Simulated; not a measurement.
**Be2Sn: how the settings move a single-point run**

Aim: see which settings change the result for Be2Sn, by how much, and at what cost. The cell is built on a prototype (antifluorite) and needn't be the phase found in nature.

Method: reference: DFT, PBE, plane waves, PAW.

2 further runs of the same task are left out: 2 that didn't finish.

**1. Starting point**

Symmetry: Fm-3m, No. 225, cubic system. The conventional cell has a = 5.803 Å, b = 5.803 Å, c = 5.803 Å, α = 90.00°, β = 90.00°, γ = 90.00°. Sn (site symmetry m-3m) has 8 Be at 2.51 Å as nearest neighbours. Around Be (site symmetry -43m) lie 4 Sn at 2.51 Å.

Structure file:

```cif
data_structure
_symmetry_space_group_name_H-M 'Fm-3m'
_symmetry_Int_Tables_number 225
_cell_length_a 5.8031
_cell_length_b 5.8031
_cell_length_c 5.8031
_cell_angle_alpha 90.000
_cell_angle_beta 90.000
_cell_angle_gamma 90.000
_cell_volume 195.43
loop_
_atom_site_label
_atom_site_type_symbol
_atom_site_symmetry_multiplicity
_atom_site_Wyckoff_symbol
_atom_site_fract_x
_atom_site_fract_y
_atom_site_fract_z
_atom_site_occupancy
Sn1 Sn 4 a 0.00000 0.00000 0.00000 1
Be1 Be 8 c 0.25000 0.75000 0.75000 1
```

**2. Baseline**

input.yaml

```yaml
crystal:
  lattice:
    - [0.0, 2.9015655568, 2.9015655568]
    - [2.9015655568, 0.0, 2.9015655568]
    - [2.9015655568, 2.9015655568, 0.0]
  atoms:
    - { symbol: Sn, position: [0.0, 0.0, 0.0] }
    - { symbol: Be, position: [0.25, 0.25, 0.25] }
    - { symbol: Be, position: [0.75, 0.75, 0.75] }
kpoints:
  mp_grid: { grid: [6, 6, 6] }
hamiltonian:
  xc: pbe
scf:
  occupations: { method: fermi_dirac, width: 0.02 }
  n_extra_bands: 4
output:
  forces: true
  stress: true
  eigenvalues: true
```

Launch:

```
$ dft run input.yaml --threads 4 --pin off --max-ram 3686MiB --backend cpu --events-out ev --progress --plain --runs-dir out
```

The log of the run (excerpt; [...] marks lines left out):

```text
Warning: RAYON_NUM_THREADS=4 ignored (pool sized by the plan → 4); use --threads N
scf.n_extra_bands = 4 over 9 filled bands (N_el = 18.0): the run solves 13 bands
[...]
Pseudopotentials: kind: paw
Pseudopotential: Sn, paw, valence charge 14, recommended cutoff 420 eV (normal), Sn.paw
Pseudopotential: Be, paw, valence charge 2, recommended cutoff 420 eV (normal), Be.paw
Functional definition: PBE
[...]
Crystal: 3 atoms, lattice volume = 48.857 Å³
Basis set: ecut = 420 eV, 941 PW (Γ), exchange–correlation on 60×60×60 points (8 copies of the dense FFT grid, shifted against one another)
Bands: 13, of which v1, the nominal top of the filled ones, is band 9 counted from 1 (8 counted from 0)
Symmetry: 48 space group operations
Space group: Fm-3m (ITA 225), of the structure as read, at distance tolerance 3.7e-5 Å
k-points: 16 of 216
[...]
SCF iter   1: F=—  HF=-6208.048733 eV  |F-HF|=—  |Δ(HF+E_count)|=         —  Δρ=2.13e-3  dr2=2.94e-3  ethr=1.77e-3  ⟨swp⟩=6.0  Hψ=1272  notcnv=0
[...]
SCF iter   6: F=-6208.048421 eV  HF=-6208.048421 eV  |F-HF|=2.84e-9  |Δ(HF+E_count)|=   8.92e-8  Δρ=2.70e-6  dr2=3.64e-9  ethr=5.56e-10  ⟨swp⟩=6.1  Hψ=1019  notcnv=0
[...]
SCF converged after 6 iterations
Free energy (F): -6208.048421 eV
[...]
E sigma→0 (E₀):  -6208.047134 eV
Entropy (-TS):   -0.002575 eV (-0.858 meV/atom)
Fermi energy:    8.531964 eV
[...]
--- Forces (eV/Å), atoms counted from 1 ---
  atom   1  Sn    -0.00000000    -0.00000000     0.00000000
  atom   2  Be     0.00000000     0.00000000     0.00000000
  atom   3  Be     0.00000000     0.00000000    -0.00000000
[...]
--- Stress (GPa, compression-positive) ---
        0.286391       0.000000       0.000000
       -0.000000       0.286391      -0.000000
        0.000000      -0.000000       0.286391
  P = ⅓ Tr σ = 0.2864 GPa (2.864 kbar)
--- Band table (eV; the first three rows and the last of 16) ---
  k-point 0: bands = ["-12.8402", "-12.8402", "-12.8402", "-12.7527", "-12.7527", "-2.4726", "9.5309", "9.5309", "9.5309", "9.7757", "9.7757", "9.7757", "12.4458"]
[...]
```

Wall time 0.51 s (4 threads of Intel Xeon 6975P-C (Granite Rapids), shared host); peak memory 0.38 GiB.

**3. Changing settings: ecutwfc 200**

input.yaml: that of step 2 with these lines changed.

```diff
@@ -20 +20,3 @@
   eigenvalues: true
+basis:
+  ecutwfc: 200
```

Launch:

```
$ dft run input.yaml --threads 4 --pin off --max-ram 3686MiB --backend cpu --events-out ev --progress --plain --runs-dir out
```

The log of the run (excerpt; [...] marks lines left out):

```text
Warning: basis.ecutwfc = 200 eV is below the records' recommended 420 eV, and the density's cutoff is lower with it unless basis.ecutrho_ratio is high enough to keep the records' density cutoff: compare with a run at a higher cutoff
Warning: RAYON_NUM_THREADS=4 ignored (pool sized by the plan → 4); use --threads N
scf.n_extra_bands = 4 over 9 filled bands (N_el = 18.0): the run solves 13 bands
[...]
Pseudopotentials: kind: paw
Pseudopotential: Sn, paw, valence charge 14, recommended cutoff 420 eV (normal), Sn.paw
Pseudopotential: Be, paw, valence charge 2, recommended cutoff 420 eV (normal), Be.paw
Functional definition: PBE
[...]
Crystal: 3 atoms, lattice volume = 48.857 Å³
Basis set: ecut = 200 eV, 331 PW (Γ), exchange–correlation on 40×40×40 points (8 copies of the dense FFT grid, shifted against one another)
Bands: 13, of which v1, the nominal top of the filled ones, is band 9 counted from 1 (8 counted from 0)
Symmetry: 48 space group operations
Space group: Fm-3m (ITA 225), of the structure as read, at distance tolerance 3.7e-5 Å
k-points: 16 of 216
[...]
SCF iter   1: F=—  HF=-6203.007286 eV  |F-HF|=—  |Δ(HF+E_count)|=         —  Δρ=3.81e-2  dr2=3.48e-1  ethr=1.77e-3  ⟨swp⟩=5.5  Hψ=1196  notcnv=0
[...]
SCF iter   7: F=-6202.730690 eV  HF=-6202.730690 eV  |F-HF|=2.36e-11  |Δ(HF+E_count)|=  5.36e-10  Δρ=6.60e-7  dr2=1.66e-10  ethr=6.45e-11  ⟨swp⟩=1.9  Hψ=575  notcnv=0
[...]
SCF converged after 7 iterations
Free energy (F): -6202.730690 eV
[...]
E sigma→0 (E₀):  -6202.729749 eV
Entropy (-TS):   -0.001882 eV (-0.627 meV/atom)
Fermi energy:    8.621616 eV
[...]
--- Forces (eV/Å), atoms counted from 1 ---
  atom   1  Sn    -0.00000000    -0.00000000    -0.00000000
  atom   2  Be     0.00000000    -0.00000000     0.00000000
  atom   3  Be     0.00000000    -0.00000000     0.00000000
[...]
--- Stress (GPa, compression-positive) ---
        0.610819       0.000000       0.000000
       -0.000000       0.610819       0.000000
       -0.000000      -0.000000       0.610819
  P = ⅓ Tr σ = 0.6108 GPa (6.108 kbar)
--- Band table (eV; the first three rows and the last of 16) ---
  k-point 0: bands = ["-13.9072", "-13.9072", "-13.9072", "-13.8406", "-13.8406", "-2.5199", "9.5467", "9.5467", "9.5467", "9.8521", "9.8521", "9.8521", "12.5317"]
[...]
```

It took 0.32 s on 4 threads of Intel Xeon 6975P-C (Granite Rapids), shared host; peak memory 0.37 GiB.

Changing the cutoff moves the energy by +1.77 eV/atom, and the pressure goes from 0.3 to 0.6 GPa. The lower cutoff gives the higher energy: the smaller basis describes the state less well. The log warns that the cutoff is under what these potentials recommend, so the shift is basis error.

**4. A run with other settings**

input.yaml: that of step 2 with these lines changed.

```diff
@@ -16,2 +16,3 @@
   n_extra_bands: 4
+  max_iter: 50
 output:
@@ -20 +21,4 @@
   eigenvalues: true
+magnetization:
+  spin_polarized: true
+  initial_magnetization: 6.0
```

Launch:

```
$ dft run input.yaml --threads 4 --pin off --max-ram 3686MiB --backend cpu --events-out ev --progress --plain --runs-dir out
```

The log of the run (excerpt; [...] marks lines left out):

```text
Warning: the band count 13 (scf.n_extra_bands) hosts the net moment |M| = 6.0000 μB (N_el = 18) but caps the reachable moment at 2·n_bands − N_el = 8.0000 μB, below the 16 bands that the automatic rule leaves for it — a moment growing past the seed, or the majority channel's smearing [...]
Warning: RAYON_NUM_THREADS=4 ignored (pool sized by the plan → 4); use --threads N
scf.n_extra_bands = 4 over 9 filled bands (N_el = 18.0): the run solves 13 bands
[...]
Pseudopotentials: kind: paw
Pseudopotential: Sn, paw, valence charge 14, recommended cutoff 420 eV (normal), Sn.paw
Pseudopotential: Be, paw, valence charge 2, recommended cutoff 420 eV (normal), Be.paw
Functional definition: PBE
[...]
Crystal: 3 atoms, lattice volume = 48.857 Å³
Basis set: ecut = 420 eV, 941 PW (Γ), exchange–correlation on 60×60×60 points (8 copies of the dense FFT grid, shifted against one another)
Bands: 13, of which v1, the nominal top of the filled ones, is band 9 counted from 1 (8 counted from 0)
Symmetry: 48 space group operations
Space group: Fm-3m (ITA 225), of the structure as read, at distance tolerance 3.7e-5 Å
[...]
WARN: the starting moments were not kept: the SCF closed with an absolute magnetisation of 1.2e-5 μB, where they sum to 6 μB in size (3 sites). That is at most 0.1 of that sum. Measured as dr2_m measures the in/out step, that magnetisation stands 1.2e-11 eV from none, at or under the [...]
SCF converged after 17 iterations
Magnetization: 0.0000 μB (9.0000 up, 9.0000 down)
Absolute magnetization: 0.0000 μB (∫|ρ↑−ρ↓|, with the PAW one-centre terms)
Spin contamination: 0.0000 ħ² per cell (⟨S²⟩ above its minimum at these occupations)
Per-site moments (μB) at R_I (Å): [(2.3027515468786527e-6, 1.0365421617105801), (2.1634550988494674e-6, 1.0365421617105801), (2.1634550988760757e-6, 1.0365421617105801)]
Free energy (F): -6208.048421 eV
[...]
E sigma→0 (E₀):  -6208.047134 eV
Entropy (-TS):   -0.002575 eV (-0.858 meV/atom)
Fermi energy:    8.531954 eV
[...]
--- Forces (eV/Å), atoms counted from 1 ---
  atom   1  Sn    -0.00000000    -0.00000000    -0.00000000
  atom   2  Be     0.00000000    -0.00000000     0.00000000
  atom   3  Be     0.00000000     0.00000000    -0.00000000
[...]
--- Stress (GPa, compression-positive) ---
        0.286507      -0.000000      -0.000000
        0.000000       0.286507       0.000000
        0.000000       0.000000       0.286507
  P = ⅓ Tr σ = 0.2865 GPa (2.865 kbar)
--- Band table (eV; the first three rows and the last of 32) ---
  k-point 0 ↑: bands = ["-12.8403", "-12.8403", "-12.8403", "-12.7529", "-12.7529", "-2.4726", "9.5309", "9.5309", "9.5309", "9.7757", "9.7757", "9.7757", "12.4458"]
[...]
```

Run time: 0.93 s. Hardware: 4 threads of Intel Xeon 6975P-C (Granite Rapids), shared host; peak memory 0.4 GiB.

**5. Checking the result**

The run converged and reported no error, with warnings (moment headroom below auto, seeded moment not kept). Its log warns: «the band count 13 (scf.n_extra_bands) hosts the net moment |M| = 6.0000 μB (N_el = 18) but caps the reachable moment at 2·n_bands − N_el = 8.0000 μB ...»

Look at the input: magnetization.spin_polarized is true; magnetization.initial_magnetization is 6.0. The typed moment seeds the first density and isn't held; the loop moved away from it. The run ends with a total moment of 0.00 μB.

The way back: delete magnetization.spin_polarized and magnetization.initial_magnetization (the default then holds).

With the changed spin polarisation the energy stays within 0.5 meV/atom: no moment survives, so both runs end on the same non-magnetic state.

**6. Variant: symmetry.detect false**

input.yaml: that of step 2 with these lines changed.

```diff
@@ -9,2 +9,3 @@
     - { symbol: Be, position: [0.75, 0.75, 0.75] }
+  symmetry: { detect: false }
 kpoints:
```

Launch:

```
$ dft run input.yaml --threads 4 --pin off --max-ram 3686MiB --backend cpu --events-out ev --progress --plain --runs-dir out
```

The log of the run (excerpt; [...] marks lines left out):

```text
Warning: RAYON_NUM_THREADS=4 ignored (pool sized by the plan → 4); use --threads N
scf.n_extra_bands = 4 over 9 filled bands (N_el = 18.0): the run solves 13 bands
[...]
Pseudopotentials: kind: paw
Pseudopotential: Sn, paw, valence charge 14, recommended cutoff 420 eV (normal), Sn.paw
Pseudopotential: Be, paw, valence charge 2, recommended cutoff 420 eV (normal), Be.paw
Functional definition: PBE
[...]
Crystal: 3 atoms, lattice volume = 48.857 Å³
Basis set: ecut = 420 eV, 941 PW (Γ), exchange–correlation on 60×60×60 points (8 copies of the dense FFT grid, shifted against one another)
Bands: 13, of which v1, the nominal top of the filled ones, is band 9 counted from 1 (8 counted from 0)
Symmetry: 1 space group operations
k-points: 112 of 216 (time reversal used)
[...]
SCF iter   1: F=—  HF=-6208.048760 eV  |F-HF|=—  |Δ(HF+E_count)|=         —  Δρ=2.12e-3  dr2=2.93e-3  ethr=1.77e-3  ⟨swp⟩=6.0  Hψ=9051  notcnv=0
[...]
SCF iter   6: F=-6208.048421 eV  HF=-6208.048421 eV  |F-HF|=4.46e-9  |Δ(HF+E_count)|=   1.37e-7  Δρ=3.24e-6  dr2=5.14e-9  ethr=5.56e-10  ⟨swp⟩=6.0  Hψ=7029  notcnv=0
[...]
SCF converged after 6 iterations
Free energy (F): -6208.048421 eV
[...]
E sigma→0 (E₀):  -6208.047134 eV
Entropy (-TS):   -0.002575 eV (-0.858 meV/atom)
Fermi energy:    8.531965 eV
[...]
--- Forces (eV/Å), atoms counted from 1 ---
  atom   1  Sn     0.00000002    -0.00000002    -0.00000001
  atom   2  Be     0.00000152    -0.00000119     0.00000278
  atom   3  Be    -0.00000159     0.00000126    -0.00000276
[...]
--- Stress (GPa, compression-positive) ---
        0.286392       0.000010      -0.000004
        0.000010       0.286391       0.000005
       -0.000004       0.000005       0.286391
  P = ⅓ Tr σ = 0.2864 GPa (2.864 kbar)
--- Band table (eV; the first three rows and the last of 112) ---
  k-point 0: bands = ["-12.8402", "-12.8402", "-12.8402", "-12.7527", "-12.7527", "-2.4726", "9.5309", "9.5309", "9.5309", "9.7757", "9.7757", "9.7757", "12.4458"]
[...]
```

It took 1.4 s on 4 threads of Intel Xeon 6975P-C (Granite Rapids), shared host; peak memory 0.51 GiB.

Energy and cycle count are those of the reference, so the change (use of symmetry) left the result and the number of cycles as they were.

(Continued in part 2 of 2.)
